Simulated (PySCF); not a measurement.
# C2H6O2Si: core binding energies at several levels of theory, part 4 of 4

PySCF 2.14.0. Atoms count from 0. The steps go on from the part before.

**9. X-ray photoelectron lines: SCAN, X2C**

What the job is given:

```
{"job": {"kind": "xps", "basis": "def2-TZVP"}, "charge": 0, "multiplicity": 1}
O      2.156859     0.965772    -0.132591
Si     1.026912    -0.227602    -0.310970
C     -0.428892    -0.363104     0.874706
C     -1.253010    -0.037938    -0.389612
O     -0.225426     0.123696    -1.385460
H      1.827288     1.864353    -0.034164
H      1.834703    -1.428698    -0.634243
H     -0.624549    -1.352886     1.311200
H     -0.491715     0.393411     1.670244
H     -1.938119    -0.851592    -0.680876
H     -1.845488     0.889260    -0.304331
```

Level: delta-SCF UKS SCAN, def2-TZVP on the ionised atom, pcseg-1 elsewhere, spin-free X2C.

Output:

```text
ground state, core basis on atom 0 (O), 121 functions
  cycle   1  E = -520.19490732  |g| = 1.02e+00
  cycle   2  E = -519.69857165  |g| = 1.88e+00
  cycle   3  E = -520.38142646  |g| = 1.92e-01
  cycle   4  E = -520.38898111  |g| = 7.89e-02
  cycle   5  E = -520.39059200  |g| = 1.60e-02
  cycle   6  E = -520.39063041  |g| = 1.02e-02
  cycle   7  E = -520.39064881  |g| = 2.83e-03
  cycle   8  E = -520.39064927  |g| = 4.97e-04
  E(ground) = -520.43139955 Eh
hole in O 1s of atom 0
  cycle   1  E = -499.77839438  |g| = 2.13e+00
  cycle   2  E = -498.16345185  |g| = 2.33e+00
  cycle   3  E = -500.18844893  |g| = 9.04e-01
  cycle   4  E = -500.45989135  |g| = 5.15e-01
  cycle   5  E = -500.54882091  |g| = 1.90e-01
  cycle   6  E = -500.56167070  |g| = 6.54e-02
  cycle   7  E = -500.56372897  |g| = 1.03e-02
  cycle   8  E = -500.56378830  |g| = 3.57e-03
  cycle   9  E = -500.56379314  |g| = 1.47e-03
  cycle  10  E = -500.56379452  |g| = 5.21e-04
  cycle  11  E = -500.56379507  |g| = 1.40e-04
  E(ion) = -500.60640717 Eh   <S^2> = 0.7610   hole on atom = 1.000   binding energy = 539.466 eV
ground state, core basis on atom 1 (Si), 123 functions
  cycle   1  E = -520.40320244  |g| = 1.02e-01
  cycle   2  E = -520.39997481  |g| = 1.65e-01
  cycle   3  E = -520.40495188  |g| = 1.97e-02
  cycle   4  E = -520.40502102  |g| = 3.32e-03
  cycle   5  E = -520.40502299  |g| = 1.99e-03
  cycle   6  E = -520.40502389  |g| = 6.64e-04
  cycle   7  E = -520.40502462  |g| = 1.37e-04
  E(ground) = -520.40671704 Eh
hole in Si 1s of atom 1
  cycle   1  E = -451.42862830  |g| = 2.95e+00
  cycle   2  E = -451.44158706  |g| = 1.80e+00
  cycle   3  E = -451.96706239  |g| = 8.82e-01
  cycle   4  E = -452.32100711  |g| = 2.87e-01
  cycle   5  E = -452.34290983  |g| = 1.41e-01
  cycle   6  E = -452.35146104  |g| = 4.22e-02
  cycle   7  E = -452.35212170  |g| = 1.36e-02
  cycle   8  E = -452.35217630  |g| = 6.57e-03
  cycle   9  E = -452.35219896  |g| = 8.75e-04
  cycle  10  E = -452.35219795  |g| = 2.35e-04
  E(ion) = -452.36143729 Eh   <S^2> = 0.7519   hole on atom = 1.000   binding energy = 1851.606 eV
hole in Si 2p of atom 1
  cycle   1  E = -516.10830518  |g| = 1.19e+00
  cycle   2  E = -515.94086882  |g| = 1.11e+00
  cycle   3  E = -516.33109987  |g| = 4.37e-01
  cycle   4  E = -516.40736600  |g| = 1.47e-01
  cycle   5  E = -516.41464491  |g| = 5.20e-02
  cycle   6  E = -516.41563644  |g| = 2.54e-02
  cycle   7  E = -516.41588726  |g| = 6.19e-03
  cycle   8  E = -516.41589970  |g| = 2.85e-03
  cycle   9  E = -516.41590449  |g| = 3.21e-04
  E(ion) = -516.42938824 Eh   <S^2> = 0.7512   hole on atom = 1.003   binding energy = 108.229 eV
  2p3/2 = 107.990 eV   2p1/2 = 108.603 eV
ground state, core basis on atom 2 (C), 121 functions
  cycle   1  E = -520.36362952  |g| = 3.00e-02
  cycle   2  E = -520.36360531  |g| = 3.12e-02
  cycle   3  E = -520.36383558  |g| = 7.11e-03
  cycle   4  E = -520.36384447  |g| = 2.69e-03
  cycle   5  E = -520.36384430  |g| = 6.61e-04
  cycle   6  E = -520.36384538  |g| = 2.49e-04
  E(ground) = -520.40709689 Eh
hole in C 1s of atom 2
  cycle   1  E = -509.12366605  |g| = 1.47e+00
  cycle   2  E = -508.40772444  |g| = 1.73e+00
  cycle   3  E = -509.58129019  |g| = 4.80e-01
  cycle   4  E = -509.63865239  |g| = 3.20e-01
  cycle   5  E = -509.67707257  |g| = 4.67e-02
  cycle   6  E = -509.67779528  |g| = 2.30e-02
  cycle   7  E = -509.67799486  |g| = 5.58e-03
  cycle   8  E = -509.67801198  |g| = 2.81e-03
  cycle   9  E = -509.67801598  |g| = 1.07e-03
  cycle  10  E = -509.67801747  |g| = 3.32e-04
  E(ion) = -509.71993906 Eh   <S^2> = 0.7672   hole on atom = 1.000   binding energy = 290.812 eV
ground state, core basis on atom 3 (C), 121 functions
  cycle   1  E = -520.36519625  |g| = 2.26e-02
  cycle   2  E = -520.36510580  |g| = 2.89e-02
  cycle   3  E = -520.36530330  |g| = 6.93e-03
  cycle   4  E = -520.36531139  |g| = 2.99e-03
  cycle   5  E = -520.36531278  |g| = 6.37e-04
  cycle   6  E = -520.36531245  |g| = 2.92e-04
  E(ground) = -520.40831975 Eh
hole in C 1s of atom 3
  cycle   1  E = -509.06381411  |g| = 1.47e+00
  cycle   2  E = -507.19621167  |g| = 2.32e+00
  cycle   3  E = -509.37379441  |g| = 7.41e-01
  cycle   4  E = -509.52672538  |g| = 4.65e-01
  cycle   5  E = -509.60177490  |g| = 1.22e-01
  cycle   6  E = -509.60661896  |g| = 5.19e-02
  cycle   7  E = -509.60765365  |g| = 1.23e-02
  cycle   8  E = -509.60773704  |g| = 4.60e-03
  cycle   9  E = -509.60775848  |g| = 2.58e-03
  cycle  10  E = -509.60776517  |g| = 1.23e-03
  cycle  11  E = -509.60776786  |g| = 4.85e-04
  E(ion) = -509.64967932 Eh   <S^2> = 0.7740   hole on atom = 1.000   binding energy = 292.758 eV
ground state, core basis on atom 4 (O), 121 functions
  cycle   1  E = -520.39075991  |g| = 5.30e-02
  cycle   2  E = -520.38933831  |g| = 1.02e-01
  cycle   3  E = -520.39122807  |g| = 9.68e-03
  cycle   4  E = -520.39124224  |g| = 3.08e-03
  cycle   5  E = -520.39124522  |g| = 8.93e-04
  cycle   6  E = -520.39124443  |g| = 3.48e-04
  E(ground) = -520.43213760 Eh
hole in O 1s of atom 4
  cycle   1  E = -499.79982077  |g| = 2.14e+00
  cycle   2  E = -499.20692136  |g| = 2.06e+00
  cycle   3  E = -500.47511433  |g| = 5.91e-01
  cycle   4  E = -500.55523603  |g| = 3.51e-01
  cycle   5  E = -500.59988021  |g| = 1.02e-01
  cycle   6  E = -500.60354856  |g| = 3.07e-02
  cycle   7  E = -500.60403467  |g| = 3.99e-03
  cycle   8  E = -500.60404342  |g| = 9.59e-04
  cycle   9  E = -500.60404515  |g| = 3.31e-04
  E(ion) = -500.64678216 Eh   <S^2> = 0.7624   hole on atom = 1.000   binding energy = 538.387 eV
```

It took 30 s on 1 thread of Arm Neoverse V1, shared host; peak memory 0.54 GiB.

The holes in one table. −ε is the ground-state orbital energy:

```csv
hole,stands for,environment,ΔSCF (eV; 2p as the shell's mean),−ε (eV),⟨S²⟩
O1s on O0,O0,"oxygen bonded to Si, H",539.47,516.9,0.761
Si1s on Si1,Si1,"silicon bonded to C, 2 O, H, in a 4-membered ring",1851.61,1795.2,0.752
Si2p on Si1,Si1,"silicon bonded to C, 2 O, H, in a 4-membered ring",108.19,97.0,0.751
C1s on C2,C2,sp3 CH2 bonded to Si,290.81,273.5,0.767
C1s on C3,C3,sp3 CH2 bonded to O,292.76,275.2,0.774
O1s on O4,O4,"oxygen bonded to C, Si, in a 4-membered ring",538.39,516.3,0.762
```

With the spin-orbit splitting: Si1 2p3/2 107.99, 2p1/2 108.60 eV. The table gives each 2p level as the mean over the whole 2p shell (two parts 2p3/2, one part 2p1/2), which differs a little from the single hole in the log.

**10. Core-electron binding energies: SCAN, non-relativistic**

Settings changed since step 9:

```diff
@@ -1,2 +1,2 @@
-{"job": {"kind": "xps", "basis": "def2-TZVP"}, "charge": 0, "multiplicity": 1}
+{"job": {"kind": "xps", "x2c": false}, "charge": 0, "multiplicity": 1}
 O      2.156859     0.965772    -0.132591
```

Method: delta-SCF UKS SCAN, pcX-2 on the ionised atom, pcseg-1 elsewhere, non-relativistic.

Output:

```text
ground state, core basis on atom 0 (O), 135 functions
  cycle   1  E = -519.51869124  |g| = 1.02e+00
  cycle   2  E = -519.03165302  |g| = 1.88e+00
  cycle   3  E = -519.70353173  |g| = 1.93e-01
  cycle   4  E = -519.71083860  |g| = 8.05e-02
  cycle   5  E = -519.71249796  |g| = 1.52e-02
  cycle   6  E = -519.71252833  |g| = 1.06e-02
  cycle   7  E = -519.71254530  |g| = 4.22e-03
  cycle   8  E = -519.71254941  |g| = 5.15e-04
  cycle   9  E = -519.71254907  |g| = 1.63e-04
  E(ground) = -519.75308970 Eh
hole in O 1s of atom 0
  cycle   1  E = -499.11400209  |g| = 2.21e+00
  cycle   2  E = -497.44417951  |g| = 2.57e+00
  cycle   3  E = -499.59760332  |g| = 8.49e-01
  cycle   4  E = -499.79283258  |g| = 5.79e-01
  cycle   5  E = -499.91134092  |g| = 1.80e-01
  cycle   6  E = -499.92264008  |g| = 6.64e-02
  cycle   7  E = -499.92478666  |g| = 1.05e-02
  cycle   8  E = -499.92483976  |g| = 3.72e-03
  cycle   9  E = -499.92484768  |g| = 1.45e-03
  cycle  10  E = -499.92484995  |g| = 5.31e-04
  cycle  11  E = -499.92484816  |g| = 1.34e-04
  E(ion) = -499.96669664 Eh   <S^2> = 0.7616   hole on atom = 1.000   binding energy = 538.415 eV
ground state, core basis on atom 1 (Si), 146 functions
  cycle   1  E = -519.73458130  |g| = 7.92e-02
  cycle   2  E = -519.73240616  |g| = 1.33e-01
  cycle   3  E = -519.73567578  |g| = 1.35e-02
  cycle   4  E = -519.73570749  |g| = 5.98e-03
  cycle   5  E = -519.73571300  |g| = 2.75e-03
  cycle   6  E = -519.73571484  |g| = 3.90e-04
  E(ground) = -519.73802462 Eh
hole in Si 1s of atom 1
  cycle   1  E = -450.94663978  |g| = 4.32e+00
  cycle   2  E = -450.97436868  |g| = 2.21e+00
  cycle   3  E = -451.48927587  |g| = 1.02e+00
  cycle   4  E = -451.91628954  |g| = 4.30e-01
  cycle   5  E = -451.97034952  |g| = 1.80e-01
  cycle   6  E = -451.98384997  |g| = 5.46e-02
  cycle   7  E = -451.98459977  |g| = 3.34e-02
  cycle   8  E = -451.98499192  |g| = 1.01e-02
  cycle   9  E = -451.98504237  |g| = 2.22e-03
  cycle  10  E = -451.98504514  |g| = 3.45e-04
  E(ion) = -451.99374832 Eh   <S^2> = 0.7522   hole on atom = 1.000   binding energy = 1843.416 eV
hole in Si 2p of atom 1
  cycle   1  E = -515.44398593  |g| = 1.24e+00
  cycle   2  E = -515.27276160  |g| = 1.19e+00
  cycle   3  E = -515.68179620  |g| = 4.22e-01
  cycle   4  E = -515.74981147  |g| = 1.54e-01
  cycle   5  E = -515.75711084  |g| = 6.07e-02
  cycle   6  E = -515.75851087  |g| = 2.71e-02
  cycle   7  E = -515.75877937  |g| = 8.86e-03
  cycle   8  E = -515.75879949  |g| = 4.54e-03
  cycle   9  E = -515.75881160  |g| = 3.51e-04
  E(ion) = -515.77183319 Eh   <S^2> = 0.7518   hole on atom = 1.003   binding energy = 107.926 eV
  2p3/2 = 107.750 eV   2p1/2 = 108.369 eV
ground state, core basis on atom 2 (C), 135 functions
  cycle   1  E = -519.68393818  |g| = 5.11e-02
  cycle   2  E = -519.68377408  |g| = 4.57e-02
  cycle   3  E = -519.68415101  |g| = 1.95e-02
  cycle   4  E = -519.68421279  |g| = 7.39e-03
  cycle   5  E = -519.68422506  |g| = 1.45e-03
  cycle   6  E = -519.68422589  |g| = 4.24e-04
  E(ground) = -519.72723405 Eh
hole in C 1s of atom 2
  cycle   1  E = -508.44700245  |g| = 1.51e+00
  cycle   2  E = -507.68332486  |g| = 1.89e+00
  cycle   3  E = -508.94641216  |g| = 4.24e-01
  cycle   4  E = -508.97639311  |g| = 3.29e-01
  cycle   5  E = -509.01664753  |g| = 5.24e-02
  cycle   6  E = -509.01749686  |g| = 1.99e-02
  cycle   7  E = -509.01760558  |g| = 1.19e-02
  cycle   8  E = -509.01766099  |g| = 3.09e-03
  cycle   9  E = -509.01766751  |g| = 1.17e-03
  cycle  10  E = -509.01766850  |g| = 4.34e-04
  E(ion) = -509.05959967 Eh   <S^2> = 0.7687   hole on atom = 1.000   binding energy = 290.281 eV
ground state, core basis on atom 3 (C), 135 functions
  cycle   1  E = -519.68543154  |g| = 4.09e-02
  cycle   2  E = -519.68539829  |g| = 2.06e-02
  cycle   3  E = -519.68542131  |g| = 1.86e-02
  cycle   4  E = -519.68550053  |g| = 4.38e-03
  cycle   5  E = -519.68550263  |g| = 9.39e-04
  cycle   6  E = -519.68550448  |g| = 1.98e-04
  E(ground) = -519.72825510 Eh
hole in C 1s of atom 3
  cycle   1  E = -508.38590522  |g| = 1.50e+00
  cycle   2  E = -506.41154760  |g| = 2.49e+00
  cycle   3  E = -508.72658064  |g| = 7.24e-01
  cycle   4  E = -508.85735632  |g| = 4.88e-01
  cycle   5  E = -508.94067685  |g| = 1.17e-01
  cycle   6  E = -508.94505897  |g| = 4.62e-02
  cycle   7  E = -508.94584639  |g| = 1.43e-02
  cycle   8  E = -508.94594662  |g| = 5.11e-03
  cycle   9  E = -508.94596838  |g| = 2.69e-03
  cycle  10  E = -508.94597598  |g| = 1.44e-03
  cycle  11  E = -508.94597841  |g| = 4.70e-04
  E(ion) = -508.98790680 Eh   <S^2> = 0.7760   hole on atom = 1.000   binding energy = 292.260 eV
ground state, core basis on atom 4 (O), 135 functions
  cycle   1  E = -519.71295836  |g| = 6.43e-02
  cycle   2  E = -519.71202340  |g| = 8.37e-02
  cycle   3  E = -519.71316690  |g| = 2.75e-02
  cycle   4  E = -519.71328817  |g| = 5.53e-03
  cycle   5  E = -519.71329631  |g| = 1.40e-03
  cycle   6  E = -519.71329865  |g| = 3.77e-04
  E(ground) = -519.75403002 Eh
hole in O 1s of atom 4
  cycle   1  E = -499.13711803  |g| = 2.22e+00
  cycle   2  E = -498.50226642  |g| = 2.31e+00
  cycle   3  E = -499.87708953  |g| = 5.10e-01
  cycle   4  E = -499.90983589  |g| = 3.77e-01
  cycle   5  E = -499.96338509  |g| = 9.19e-02
  cycle   6  E = -499.96617577  |g| = 3.25e-02
  cycle   7  E = -499.96671604  |g| = 5.53e-03
  cycle   8  E = -499.96673048  |g| = 1.09e-03
  cycle   9  E = -499.96673036  |g| = 3.40e-04
  E(ion) = -500.00878243 Eh   <S^2> = 0.7632   hole on atom = 1.000   binding energy = 537.296 eV
```

It took 31 s on 1 thread of Arm Neoverse V1, shared host; peak memory 0.54 GiB.

The holes in one table. −ε is the ground-state orbital energy:

| hole | stands for | environment | ΔSCF (eV; 2p as the shell's mean) | −ε (eV) | ⟨S²⟩ |
| --- | --- | --- | --- | --- | --- |
| O1s on O0 | O0 | oxygen bonded to Si, H | 538.42 | 516.6 | 0.762 |
| Si1s on Si1 | Si1 | silicon bonded to C, 2 O, H, in a 4-membered ring | 1843.42 | 1790.0 | 0.752 |
| Si2p on Si1 | Si1 | silicon bonded to C, 2 O, H, in a 4-membered ring | 107.96 | 96.9 | 0.752 |
| C1s on C2 | C2 | sp3 CH2 bonded to Si | 290.28 | 273.5 | 0.769 |
| C1s on C3 | C3 | sp3 CH2 bonded to O | 292.26 | 275.2 | 0.776 |
| O1s on O4 | O4 | oxygen bonded to C, Si, in a 4-membered ring | 537.30 | 516.0 | 0.763 |

With the spin-orbit splitting: Si1 2p3/2 107.75, 2p1/2 108.37 eV. The table gives each 2p level as the mean over the whole 2p shell (two parts 2p3/2, one part 2p1/2), which differs a little from the single hole in the log.

**11. What came out**

This closing draws on all 4 parts.

| quantity | value |
| --- | --- |
| point group | C1 |
| rotational constants (main isotopes) | 8.11, 3.37, 2.88 GHz |
| O1s binding energies, SCAN/pcX-2 | O0 538.79, O4 537.68 eV |
| C1s binding energies, SCAN/pcX-2 | C3 292.36, C2 290.39 eV |
| Si1s binding energies, SCAN/pcX-2 | Si1 1847.76 eV |
| Si2p binding energies, SCAN/pcX-2 | Si1 107.95 eV |
| O1s binding energies, B3LYP/pcX-2 | O0 538.61, O4 537.45 eV |
| C1s binding energies, B3LYP/pcX-2 | C3 292.41, C2 290.46 eV |
| Si1s binding energies, B3LYP/pcX-2 | Si1 1846.48 eV |
| Si2p binding energies, B3LYP/pcX-2 | Si1 107.95 eV |
| O1s binding energies, PBE0/pcX-2 | O0 538.08, O4 536.99 eV |
| C1s binding energies, PBE0/pcX-2 | C3 291.88, C2 289.96 eV |
| Si1s binding energies, PBE0/pcX-2 | Si1 1845.62 eV |
| Si2p binding energies, PBE0/pcX-2 | Si1 107.60 eV |
| O1s binding energies, PBE/pcX-2 | O0 537.77, O4 536.72 eV |
| C1s binding energies, PBE/pcX-2 | C3 291.44, C2 289.56 eV |
| Si1s binding energies, PBE/pcX-2 | Si1 1844.35 eV |
| Si2p binding energies, PBE/pcX-2 | Si1 107.17 eV |
| O1s binding energies, HF/pcX-2 | O0 538.23, O4 536.92 eV |
| C1s binding energies, HF/pcX-2 | C3 292.28, C2 290.22 eV |
| Si1s binding energies, HF/pcX-2 | Si1 1848.90 eV |
| Si2p binding energies, HF/pcX-2 | Si1 107.60 eV |
| O1s binding energies, SCAN/pcX-1 | O0 538.91, O4 537.79 eV |
| C1s binding energies, SCAN/pcX-1 | C3 292.37, C2 290.39 eV |
| Si1s binding energies, SCAN/pcX-1 | Si1 1847.97 eV |
| Si2p binding energies, SCAN/pcX-1 | Si1 108.29 eV |
| O1s binding energies, SCAN/def2-TZVP | O0 539.47, O4 538.39 eV |
| C1s binding energies, SCAN/def2-TZVP | C3 292.76, C2 290.81 eV |
| Si1s binding energies, SCAN/def2-TZVP | Si1 1851.61 eV |
| Si2p binding energies, SCAN/def2-TZVP | Si1 108.19 eV |
| O1s binding energies, SCAN/pcX-2, non-relativistic | O0 538.42, O4 537.30 eV |
| C1s binding energies, SCAN/pcX-2, non-relativistic | C3 292.26, C2 290.28 eV |
| Si1s binding energies, SCAN/pcX-2, non-relativistic | Si1 1843.42 eV |
| Si2p binding energies, SCAN/pcX-2, non-relativistic | Si1 107.96 eV |

Single values in the summary come from the first sound run of each kind (SCAN/pcX-2), which need not be the best level. The start of the PBE0/def2-SVP relaxation was shaken at random by about 0.01 Å, so part of the energy gained, and of the first lengths quoted, undoes that. The optimisation took 9 steps and gained 0.143 eV; among the close pairs (by a distance rule), C2–C3 changed most, from 1.498 to 1.544 Å. No frequency check was run at this level, so the end point may be a saddle. At SCAN/pcX-2: C3 (sp3 CH2 bonded to O) binds its C1s electron 1.97 eV more tightly than C2 (sp3 CH2 bonded to Si). At PBE0/pcX-2: The O1s levels kept as sound span 1.09 eV, from O4 (oxygen bonded to C, Si, in a 4-membered ring) up to O0 (oxygen bonded to Si, H). At PBE/pcX-2: The O1s levels kept as sound span 1.05 eV, from O4 (oxygen bonded to C, Si, in a 4-membered ring) up to O0 (oxygen bonded to Si, H). At HF/pcX-2: The O1s levels kept as sound span 1.32 eV, from O4 (oxygen bonded to C, Si, in a 4-membered ring) up to O0 (oxygen bonded to Si, H). At SCAN/def2-TZVP: The C1s levels kept as sound span 1.95 eV, from C2 (sp3 CH2 bonded to Si) up to C3 (sp3 CH2 bonded to O).
